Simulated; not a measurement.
# InBiTe3: from a guess to a relaxed structure, part 2 of 2

Where does this trial cell of InBiTe3 go when cell and atoms are let free?

DFT PBE, scalar-relativistic, plane waves, PAW. Earlier steps stand in the parts before.

### 4 Full relaxation

The end of the coarse run is made exact in the group found at a tolerance of 0.06 Å and reduced to its primitive cell.

The input, input.yaml:

```yaml
crystal:
  lattice:
    - [4.9451129496, 0.0, 0.0]
    - [-2.4725564748, 4.282593439, 0.0]
    - [0.0, 0.0, 9.8368994291]
  atoms:
    - { symbol: In, position: [0.3333333333, 0.6666666667, 0.5] }
    - { symbol: Bi, position: [0.6666666667, 0.3333333333, 0.5] }
    - { symbol: Te, position: [0.6666666667, 0.3333333333, 0.1784653526] }
    - { symbol: Te, position: [0.6666666667, 0.3333333333, 0.8215346474] }
    - { symbol: Te, position: [0.3333333333, 0.6666666667, 0.0] }
basis:
  ecutwfc: 420
kpoints:
  mp_grid: { grid: [12, 12, 4] }
hamiltonian:
  xc: pbe
scf:
  occupations: { method: gaussian, width: 0.1 }
output:
  forces: true
  stress: true
  eigenvalues: true
relax:
  adjacent_minimum: "off"
  f_tol: 0.01
  max_steps: 80
  cell: { stress_tol: 0.05 }
```

Run with:

```console
dft run input.yaml --threads 1 --pin off --max-ram 2560MiB --backend cpu --events-out ev --progress --plain --runs-dir out
```

What it wrote:

```text
Warning: RAYON_NUM_THREADS=1 ignored (pool sized by the plan → 1); use --threads N
Engine: dft, x86_64-unknown-linux-gnu
Pseudopotentials: kind: paw
Pseudopotential: In, paw, valence charge 13, recommended cutoff 420 eV (normal), In.paw
Pseudopotential: Bi, paw, valence charge 15, recommended cutoff 420 eV (normal), Bi.paw
Pseudopotential: Te, paw, valence charge 16, recommended cutoff 420 eV (normal), Te.paw
Functional definition: PBE
  parameter kappa = 0.804
  parameter beta = 0.06672455060314922
  exchange = pbe_x(kappa = kappa, mu = beta*pi^2/3)
  correlation = pbe_c(beta = beta)
Crystal: 5 atoms, lattice volume = 208.325 Å³
Basis set: ecut = 420 eV, 4107 PW (Γ), exchange–correlation on 72×72×144 points (8 copies of the dense FFT grid, shifted against one another)
Bands: 46, of which v1, the nominal top of the filled ones, is band 38 counted from 1 (37 counted from 0)
Symmetry: 12 space group operations
Space group: P-6m2 (ITA 187), of the structure as read, at distance tolerance 5.9e-5 Å
k-points: 57 of 576 (time reversal used)
Non-local potential: In, projectors of the file, l = 0: 2, l = 1: 2, l = 2: 2, l = 3: 2
Non-local potential: Bi, projectors of the file, l = 0: 2, l = 1: 2, l = 2: 2, l = 3: 2
Non-local potential: Te, projectors of the file, l = 0: 2, l = 1: 2, l = 2: 2, l = 3: 2
PAW form: soft (Blöchl's): semilocal exchange-correlation on the pseudo side does not see the compensation charge
PAW one-centre angular grid: In, 590 points (default); XC on 64 Gauss nodes
PAW one-centre angular grid: Bi, 590 points (default); XC on 64 Gauss nodes
PAW one-centre angular grid: Te, 590 points (default); XC on 64 Gauss nodes
Initial density: superposition of atomic densities (neutral atoms: chi_scale 0, normalization atom), corrected by the library's trained network
Initial wavefunctions: pseudopotential atomic-orbital guess
Functional: x = pbe(κ = 0.804, μ = 0.2195149727645171), c = pbe(β = 0.06672455060314922)
SCF iter   1: F=—  HF=-38932.480762 eV  |F-HF|=—  |Δ(HF+E_count)|=         —  Δρ=2.30e-3  dr2=2.43e-2  ethr=1.77e-3  ⟨swp⟩=8.7  Hψ=11743  notcnv=0
preconditioner: auto → LDOS  [metal: Δε(μ)=0.002 eV  Ē_g=10.407 eV  σ=0.100 eV  W_gap=0.01  n_scr=36 (ndim 8)  ℏωp=15.4 eV  f_vac=0.126  D(μ)=5.38/eV (n_scr^D=36)  β→1.0]
SCF iter   2: F=—  HF=-38932.479470 eV  |F-HF|=—  |Δ(HF+E_count)|=   1.29e-3  Δρ=1.03e-3  dr2=6.28e-3  ethr=3.20e-5  ⟨swp⟩=2.0  Hψ=4983  notcnv=0  defer=16
SCF iter   3: F=—  HF=-38932.479370 eV  |F-HF|=—  |Δ(HF+E_count)|=   1.00e-4  Δρ=7.78e-4  dr2=1.68e-3  ethr=8.26e-6  ⟨swp⟩=2.0  Hψ=4409  notcnv=0  defer=16
SCF iter   4: F=—  HF=-38932.478766 eV  |F-HF|=—  |Δ(HF+E_count)|=   6.04e-4  Δρ=2.19e-4  dr2=2.28e-4  ethr=2.21e-6  ⟨swp⟩=2.0  Hψ=4413  notcnv=0  defer=16
SCF iter   5: F=—  HF=-38932.478727 eV  |F-HF|=—  |Δ(HF+E_count)|=   3.85e-5  Δρ=5.84e-5  dr2=9.91e-6  ethr=3.00e-7  ⟨swp⟩=2.0  Hψ=4397  notcnv=0  defer=16
SCF iter   6: F=—  HF=-38932.478732 eV  |F-HF|=—  |Δ(HF+E_count)|=   4.78e-6  Δρ=1.79e-5  dr2=8.56e-7  ethr=1.30e-8  ⟨swp⟩=2.0  Hψ=4428  notcnv=0  defer=16
SCF iter   7: F=-38932.478733 eV  HF=-38932.478733 eV  |F-HF|=5.66e-9  |Δ(HF+E_count)|=   6.43e-7  Δρ=3.08e-6  dr2=2.47e-8  ethr=1.32e-10  ⟨swp⟩=10.2  Hψ=13968  notcnv=0
SCF 1 converged in 7 iterations: F = -38932.478733 eV  dr2 = 2.47e-8
relax step   1: F+E_penalty+E_count = -38932.47873259 eV  Δ(F+E_penalty+E_count) = +0.000e0 eV  max|allowed force component| = 1.832e-1 eV/Å  Δτ_max = 0.0000 Å  P = -0.041 GPa  Ω = 208.325 Å³  (7 SCF iters, dr2 threshold 1.00e-7 eV, accepted)
Crystal: 5 atoms, lattice volume = 209.212 Å³
Initial density: handed on by an earlier stage of this run
Initial wavefunctions: those handed on with the density
iter 1 solved again at ethr=9.35e-6 eV; its pass at ethr=3.10e-3 eV (dr2=7.10e-3 eV) is discarded
SCF iter   1: F=—  HF=-38932.509007 eV  |F-HF|=—  |Δ(HF+E_count)|=         —  Δρ=1.09e-3  dr2=7.05e-3  ethr=9.35e-6  ⟨swp⟩=2.0  Hψ=13970  notcnv=0
preconditioner: auto → LDOS  [metal: Δε(μ)=0.011 eV  Ē_g=10.387 eV  σ=0.100 eV  W_gap=0.06  n_scr=36 (ndim 8)  ℏωp=15.4 eV  f_vac=0.134  D(μ)=5.75/eV (n_scr^D=36)  β→1.0]
SCF iter   2: F=—  HF=-38932.508045 eV  |F-HF|=—  |Δ(HF+E_count)|=   9.62e-4  Δρ=4.83e-4  dr2=1.32e-3  ethr=9.28e-6  ⟨swp⟩=1.6  Hψ=2866  notcnv=0
SCF iter   3: F=—  HF=-38932.507942 eV  |F-HF|=—  |Δ(HF+E_count)|=   1.03e-4  Δρ=3.42e-4  dr2=3.19e-4  ethr=1.74e-6  ⟨swp⟩=2.0  Hψ=3658  notcnv=0
SCF iter   4: F=—  HF=-38932.507847 eV  |F-HF|=—  |Δ(HF+E_count)|=   9.51e-5  Δρ=9.78e-5  dr2=4.86e-5  ethr=4.20e-7  ⟨swp⟩=2.0  Hψ=4520  notcnv=0
SCF iter   5: F=—  HF=-38932.507840 eV  |F-HF|=—  |Δ(HF+E_count)|=   7.03e-6  Δρ=2.29e-5  dr2=1.55e-6  ethr=6.39e-8  ⟨swp⟩=2.0  Hψ=4494  notcnv=0
SCF iter   6: F=-38932.507840 eV  HF=-38932.507840 eV  |F-HF|=6.42e-8  |Δ(HF+E_count)|=   2.12e-7  Δρ=1.06e-5  dr2=2.19e-7  ethr=6.58e-10  ⟨swp⟩=7.8  Hψ=11786  notcnv=0
SCF 2 converged in 6 iterations: F = -38932.507840 eV  dr2 = 2.19e-7
relax step   2: F+E_penalty+E_count = -38932.50783968 eV  Δ(F+E_penalty+E_count) = -2.911e-2 eV  max|allowed force component| = 9.523e-2 eV/Å  Δτ_max = 0.0380 Å  P = -0.136 GPa  Ω = 209.212 Å³  energy of the carried Pulay correction = -1.244e-4 eV  (6 SCF iters, dr2 threshold 5.00e-7 eV, accepted)
Crystal: 5 atoms, lattice volume = 207.076 Å³
Basis set: ecut = 420 eV, 4081 PW (Γ), exchange–correlation on 72×72×144 points (8 copies of the dense FFT grid, shifted against one another)
iter 1 solved again at ethr=6.51e-5 eV; its pass at ethr=3.10e-3 eV (dr2=4.95e-2 eV) is discarded
SCF iter   1: F=—  HF=-38932.589355 eV  |F-HF|=—  |Δ(HF+E_count)|=         —  Δρ=2.97e-3  dr2=4.91e-2  ethr=6.51e-5  ⟨swp⟩=1.2  Hψ=14148  notcnv=0
preconditioner: auto → LDOS  [metal: Δε(μ)=0.021 eV  Ē_g=10.451 eV  σ=0.100 eV  W_gap=0.12  n_scr=36 (ndim 8)  ℏωp=15.5 eV  f_vac=0.138  D(μ)=5.07/eV (n_scr^D=36)  β→1.0]
SCF iter   2: F=—  HF=-38932.580967 eV  |F-HF|=—  |Δ(HF+E_count)|=   8.39e-3  Δρ=1.47e-3  dr2=1.11e-2  ethr=6.46e-5  ⟨swp⟩=2.0  Hψ=2873  notcnv=0
SCF iter   3: F=—  HF=-38932.580328 eV  |F-HF|=—  |Δ(HF+E_count)|=   6.40e-4  Δρ=9.21e-4  dr2=3.42e-3  ethr=1.46e-5  ⟨swp⟩=2.2  Hψ=3805  notcnv=0
SCF iter   4: F=—  HF=-38932.579580 eV  |F-HF|=—  |Δ(HF+E_count)|=   7.48e-4  Δρ=3.84e-4  dr2=4.14e-4  ethr=4.50e-6  ⟨swp⟩=2.0  Hψ=4518  notcnv=0
SCF iter   5: F=—  HF=-38932.579437 eV  |F-HF|=—  |Δ(HF+E_count)|=   1.43e-4  Δρ=1.00e-4  dr2=1.71e-5  ethr=5.45e-7  ⟨swp⟩=2.0  Hψ=4519  notcnv=0
SCF iter   6: F=—  HF=-38932.579445 eV  |F-HF|=—  |Δ(HF+E_count)|=   8.46e-6  Δρ=4.66e-5  dr2=4.22e-6  ethr=2.25e-8  ⟨swp⟩=2.0  Hψ=4533  notcnv=0
SCF iter   7: F=-38932.579447 eV  HF=-38932.579446 eV  |F-HF|=1.14e-7  |Δ(HF+E_count)|=   1.03e-6  Δρ=1.23e-5  dr2=2.23e-7  ethr=6.58e-10  ⟨swp⟩=6.1  Hψ=12758  notcnv=0
SCF 3 converged in 7 iterations: F = -38932.579447 eV  dr2 = 2.23e-7
relax step   3: F+E_penalty+E_count = -38932.57944658 eV  Δ(F+E_penalty+E_count) = -7.161e-2 eV  max|allowed force component| = 1.241e-1 eV/Å  Δτ_max = 0.0730 Å  P = +0.425 GPa  Ω = 207.076 Å³  energy of the carried Pulay correction = +1.762e-4 eV  (7 SCF iters, dr2 threshold 5.00e-7 eV, accepted)
[... 12 lines left out ...]
relax step   4: F+E_penalty+E_count = -38932.54250440 eV  Δ(F+E_penalty+E_count) = +3.694e-2 eV  max|allowed force component| = 4.147e-1 eV/Å  Δτ_max = 0.0698 Å  P = +0.175 GPa  Ω = 212.424 Å³  energy of the carried Pulay correction = -5.686e-4 eV  (7 SCF iters, dr2 threshold 5.00e-7 eV, rejected (line search))
[... 16 lines left out ...]
relax step   5: F+E_penalty+E_count = -38932.58287316 eV  Δ(F+E_penalty+E_count) = -3.427e-3 eV  max|allowed force component| = 3.612e-2 eV/Å  Δτ_max = 0.0213 Å  P = -0.331 GPa  Ω = 212.936 Å³  energy of the carried Pulay correction = -6.386e-4 eV  (10 SCF iters, accepted)
[... 10 lines left out ...]
relax step   6: F+E_penalty+E_count = -38932.58291603 eV  Δ(F+E_penalty+E_count) = -4.288e-5 eV  max|allowed force component| = 1.415e-1 eV/Å  Δτ_max = 0.0258 Å  P = +0.146 GPa  Ω = 209.782 Å³  energy of the carried Pulay correction = -2.039e-4 eV  (5 SCF iters, dr2 threshold 5.00e-7 eV, rejected (line search))
[... 14 lines left out ...]
relax step   7: F+E_penalty+E_count = -38932.58550061 eV  Δ(F+E_penalty+E_count) = -2.627e-3 eV  max|allowed force component| = 1.066e-2 eV/Å  Δτ_max = 0.0028 Å  P = -0.153 GPa  Ω = 211.674 Å³  energy of the carried Pulay correction = -4.657e-4 eV  (10 SCF iters, accepted)
[... 9 lines left out ...]
relax step   8: F+E_penalty+E_count = -38932.58627543 eV  Δ(F+E_penalty+E_count) = -7.748e-4 eV  max|allowed force component| = 1.927e-3 eV/Å  Δτ_max = 0.0005 Å  P = +0.004 GPa  Ω = 210.562 Å³  energy of the carried Pulay correction = -3.122e-4 eV  (5 SCF iters, dr2 threshold 1.56e-7 eV, accepted)
Basis set: ecut = 420 eV, 4177 PW (Γ), exchange–correlation on 72×72×128 points (8 copies of the dense FFT grid, shifted against one another)
Initial wavefunctions: pseudopotential atomic-orbital guess (no wavefunctions were taken with the density)
iter 1 solved again at ethr=1.71e-7 eV; its pass at ethr=3.10e-3 eV (dr2=1.30e-4 eV) is discarded
SCF iter   1: F=—  HF=-38932.581003 eV  |F-HF|=—  |Δ(HF+E_count)|=         —  Δρ=2.36e-4  dr2=5.54e-6  ethr=1.71e-7  ⟨swp⟩=4.0  Hψ=18261  notcnv=0
preconditioner: auto → LDOS  [metal: Δε(μ)=0.039 eV  Ē_g=10.381 eV  σ=0.100 eV  W_gap=0.21  n_scr=36 (ndim 8)  ℏωp=15.4 eV  f_vac=0.145  D(μ)=5.02/eV (n_scr^D=36)  β→1.0]
SCF iter   2: F=—  HF=-38932.586549 eV  |F-HF|=—  |Δ(HF+E_count)|=   5.55e-3  Δρ=1.12e-5  dr2=1.31e-6  ethr=7.30e-9  ⟨swp⟩=3.1  Hψ=4402  notcnv=0
SCF iter   3: F=—  HF=-38932.586549 eV  |F-HF|=—  |Δ(HF+E_count)|=   1.24e-7  Δρ=5.17e-6  dr2=2.06e-7  ethr=1.73e-9  ⟨swp⟩=2.0  Hψ=3107  notcnv=0
SCF iter   4: F=—  HF=-38932.586550 eV  |F-HF|=—  |Δ(HF+E_count)|=   8.56e-7  Δρ=3.71e-6  dr2=2.75e-8  ethr=2.71e-10  ⟨swp⟩=2.0  Hψ=3666  notcnv=0
SCF iter   5: F=—  HF=-38932.586550 eV  |F-HF|=—  |Δ(HF+E_count)|=   5.96e-9  Δρ=1.00e-6  dr2=3.90e-9  ethr=3.62e-11  ⟨swp⟩=2.0  Hψ=4517  notcnv=0
SCF iter   6: F=—  HF=-38932.586550 eV  |F-HF|=—  |Δ(HF+E_count)|=  8.95e-10  Δρ=3.38e-7  dr2=5.52e-10  ethr=5.13e-12  ⟨swp⟩=2.0  Hψ=4519  notcnv=0
SCF iter   7: F=—  HF=-38932.586550 eV  |F-HF|=—  |Δ(HF+E_count)|=  7.28e-12  Δρ=1.42e-7  dr2=1.21e-10  ethr=1.00e-12  ⟨swp⟩=2.7  Hψ=4605  notcnv=0
SCF iter   8: F=-38932.586550 eV  HF=-38932.586550 eV  |F-HF|=1.46e-11  |Δ(HF+E_count)|=  5.09e-11  Δρ=5.45e-8  dr2=1.50e-11  ethr=1.00e-12  ⟨swp⟩=6.0  Hψ=9674  notcnv=0
SCF 9 converged in 8 iterations: F = -38932.586550 eV  dr2 = 1.50e-11
relax step   9: F+E_penalty+E_count = -38932.58655019 eV  Δ(F+E_penalty+E_count) = -2.748e-4 eV  max|allowed force component| = 1.814e-3 eV/Å  Δτ_max = 0.0000 Å  P = -0.001 GPa  Ω = 210.562 Å³  stress off target by 4.45e-3 GPa  SCF on the basis re-selected at this cell (its energy is not comparable with the rows above)  (8 SCF iters)
basis re-selected at this cell: Δ(F+E_penalty+E_count) = -2.748e-4 eV, ΔP = -0.004 GPa vs the last step (what re-selecting the basis moved, of the pressure what is left beyond the Pulay correction that the steps carried, after the strain that the cell walked since its last selection, with what the two solves' SCF thresholds leave and, on support functions, any second-order correction that the steps lacked; it is no measure of the basis error at this ecutwfc). The dense FFT grid was sized anew with the basis: this SCF ran on 36×36×64 points, the steps before it on 36×36×72, so part of this shift can come from that change (see relax.cell in the input reference). This SCF's stress stands 4.45e-3 GPa from its target on what of the cell is left free (relax.cell.stress_tol is 5.00e-2 GPa) and its largest allowed force component is 1.81e-3 eV/Å (relax.f_tol is 1.00e-2 eV/Å): within both
SCF converged after 8 iterations
Free energy (F): -38932.586550 eV
Harris-Foulkes:  -38932.586550 eV  (|F-HF|=1.46e-11)
Internal energy: -38932.561470 eV  (E = F + TS)
E sigma→0 (E₀):  -38932.574010 eV
Entropy (-TS):   -0.025080 eV (-5.016 meV/atom)
Fermi energy:    6.159415 eV
--- Per-component energies (eV) ---
  E_band       = -1154.068286
  E_kinetic    = 1080.815655
  E_local      = -8096.927470  (includes V_loc(G=0)·N_el)
  E_nonlocal   = -6.195703
  E_hartree    = 4071.131963
  E_xc         = -736.451860
  E_vxc        = -551.381327  (∫ρ·V_xc dr)
  E_paw        = -28800.932133  (= ΣΔE_a)
  E_vpaw       = -1722.642127  (= ΣTr[D̂ρ^β])
  E_aug_tail   = -0.001050  (compensation charges beyond the density's cutoff)
  E_ewald      = -6444.000873
  E_smearing   = -0.025080  (= −TS)
  E_closure    = 0.000000  (closes the sum)
  Σ components = -38932.586550   (vs F -38932.586550, Δ=0.00e0)
--- Forces (eV/Å), atoms counted from 1 ---
  atom   1  In     0.00000000     0.00000000    -0.00000000
  atom   2  Bi    -0.00000000    -0.00000000     0.00000000
  atom   3  Te    -0.00000000    -0.00000000     0.00181392
  atom   4  Te    -0.00000000    -0.00000000    -0.00181392
  atom   5  Te     0.00000000     0.00000000     0.00000000
  max |Σ_I F_I| component: 5.90e-17 eV/Å
--- Stress (GPa, compression-positive) ---
       -0.002990      -0.000000      -0.000000
       -0.000000      -0.002990       0.000000
       -0.000000       0.000000       0.004454
  P = ⅓ Tr σ = -0.0005 GPa (-0.005 kbar)
--- Band table (eV; the first three rows and the last of 57) ---
  k-point 0: bands = ["-31.1070", "-31.0870", "-31.0870", "-31.0490", "-31.0490", "-30.8361", "-30.7900", "-30.7900", "-30.7875", "-30.7771", "-30.7771", "-30.7041", "-30.7041", "-30.7025", "-30.7025", "-16.7540", "-16.7277", "-16.7277", "-16.7165", "-16.7165", "-8.8150", "-8.7308", "-8.7308", "-8.7269", "-8.7269", "-6.4584", "-5.1712", "-4.3110", "-3.1615", "2.9883", "2.9883", "3.0061", "3.2998", "3.3480", "4.7548", "4.7548", "4.7761", "5.2265", "5.2265", "6.1108", "6.1108", "8.7594", "9.0117", "9.0117", "10.4981", "10.5229"]
  k-point 1: bands = ["-31.1070", "-31.0870", "-31.0870", "-31.0490", "-31.0490", "-30.8360", "-30.7900", "-30.7900", "-30.7876", "-30.7771", "-30.7771", "-30.7041", "-30.7041", "-30.7025", "-30.7025", "-16.7540", "-16.7277", "-16.7277", "-16.7165", "-16.7165", "-8.8150", "-8.7308", "-8.7308", "-8.7269", "-8.7269", "-6.4068", "-5.4086", "-3.9958", "-3.2363", "2.1639", "3.0136", "3.0161", "3.0161", "4.4996", "4.5175", "4.5175", "5.2652", "5.5214", "5.5214", "6.0652", "6.0652", "8.2665", "8.9767", "8.9767", "9.5620", "10.7970"]
  k-point 2: bands = ["-31.1070", "-31.0870", "-31.0870", "-31.0490", "-31.0490", "-30.8360", "-30.7900", "-30.7900", "-30.7876", "-30.7771", "-30.7771", "-30.7041", "-30.7041", "-30.7025", "-30.7025", "-16.7540", "-16.7277", "-16.7277", "-16.7165", "-16.7165", "-8.8150", "-8.7308", "-8.7308", "-8.7269", "-8.7269", "-6.3404", "-5.6005", "-3.6313", "-3.4182", "1.7272", "2.9807", "3.0466", "3.0466", "4.3627", "4.3627", "4.7419", "5.8110", "5.8110", "5.9410", "5.9410", "6.8082", "7.0085", "8.8211", "8.9432", "8.9432", "11.2239"]
  k-point 56: bands = ["-31.1070", "-31.0869", "-31.0866", "-31.0489", "-31.0482", "-30.8360", "-30.7906", "-30.7904", "-30.7874", "-30.7773", "-30.7770", "-30.7041", "-30.7036", "-30.7029", "-30.7027", "-16.7514", "-16.7309", "-16.7292", "-16.7172", "-16.7166", "-8.7726", "-8.7709", "-8.7369", "-8.7311", "-8.6937", "-5.3599", "-5.2036", "-4.8232", "-3.3627", "0.3201", "1.5063", "1.9038", "2.8487", "3.0142", "4.5497", "4.9547", "5.6005", "6.9233", "7.1985", "7.2200", "7.5523", "7.9243", "8.8459", "9.3482", "10.6342", "11.2547"]
--- Relaxed structure (8 steps of the walk, 6 accepted, 1 SCFs on fresh bases) ---
  F+E_penalty+E_count = -38932.58655019 eV   max|allowed force component| = 1.814e-3 eV/Å   (the final SCF, on the basis selected at the relaxed cell)
  cell:  # Å, volume = 210.5623 Å³
    - [5.1111303298613056, -6.85475049272994e-33, 0.0]
    - [-2.5555651649306528, 4.426368707713028, 0.0]
    - [0.0, 0.0, 9.30713427958205]
  atoms:
    - { symbol: In, position: [0.33333333333333337, 0.6666666666666667, 0.5000000000000001] }
    - { symbol: Bi, position: [0.6666666666666667, 0.33333333333333337, 0.5000000000000001] }
    - { symbol: Te, position: [0.6666666666666667, 0.33333333333333337, 0.16468846826058967] }
    - { symbol: Te, position: [0.6666666666666667, 0.33333333333333337, 0.8353115317394104] }
    - { symbol: Te, position: [0.33333333333333337, 0.6666666666666667, -5.643155308373086e-19] }
```

It took 13 min on 1 thread of Intel Xeon at 2.50GHz (Skylake/Cascade Lake), shared host; peak memory 0.74 GiB.

The steps of the relaxation:

| step | energy from step 1 (eV/cell) | largest force component (eV/Å) | pressure (GPa) | volume (Å³) |
| --- | --- | --- | --- | --- |
| 1 | 0.0000 | 0.1832 | -0.04 | 208.32 |
| 2 | -0.0291 | 0.0952 | -0.14 | 209.21 |
| 3 | -0.1007 | 0.1241 | 0.43 | 207.08 |
| 4 | -0.0638 | 0.4147 | 0.17 | 212.42 |
| 5 | -0.1041 | 0.0361 | -0.33 | 212.94 |
| 6 | -0.1042 | 0.1415 | 0.15 | 209.78 |
| 7 | -0.1068 | 0.0107 | -0.15 | 211.67 |
| 8 | -0.1075 | 0.0019 | 0.00 | 210.56 |
| 9 | -0.1078 | 0.0018 | 0.00 | 210.56 |

Step 1 is the start. Step 9 repeats the geometry before it on a plane-wave basis chosen anew for that cell, so its energy need not be comparable with the rows above. Steps 4, 6 were tried and not accepted.

|  | before | after | change |
| --- | --- | --- | --- |
| a (Å) | 4.945 | 5.111 | +3.4 % |
| b (Å) | 4.945 | 5.111 | +3.4 % |
| c (Å) | 9.837 | 9.307 | -5.4 % |
| volume (Å³/atom) | 41.66 | 42.11 | +1.1 % |
| shortest distance (Å) | 2.855 | 2.951 | +3.4 % |
| space group (0.01 Å) | P-6m2 | P-6m2 | same |

Forces and stress were held to the start's 12 operations: a distortion of lower symmetry was not tested.

### 5 Summary of results

This closing draws on all 2 parts. Changes of volume or cell count from the first structure of part 1.

```
                              quantity                                                                       value
symmetry at the end (tolerance 0.05 Å)                                                 space group P-6m2 (No. 187)
                     conventional cell  a = 5.111 Å, b = 5.111 Å, c = 9.307 Å, α = 90.00°, β = 90.00°, γ = 120.00°
                                volume                                                               42.11 Å³/atom
              energy over the elements                                                               +0.34 eV/atom
                       gap on the mesh                                                                none (metal)
```

In words: The space group P-6m2 (No. 187) is kept, and the volume per atom grows by 27.2 % from the first guess. The formation energy is positive, so the separate elements lie lower. No finished test with a distortion of lower symmetry is shown, so the end may be a saddle point. Spin-orbit coupling is left out for Bi, Te.
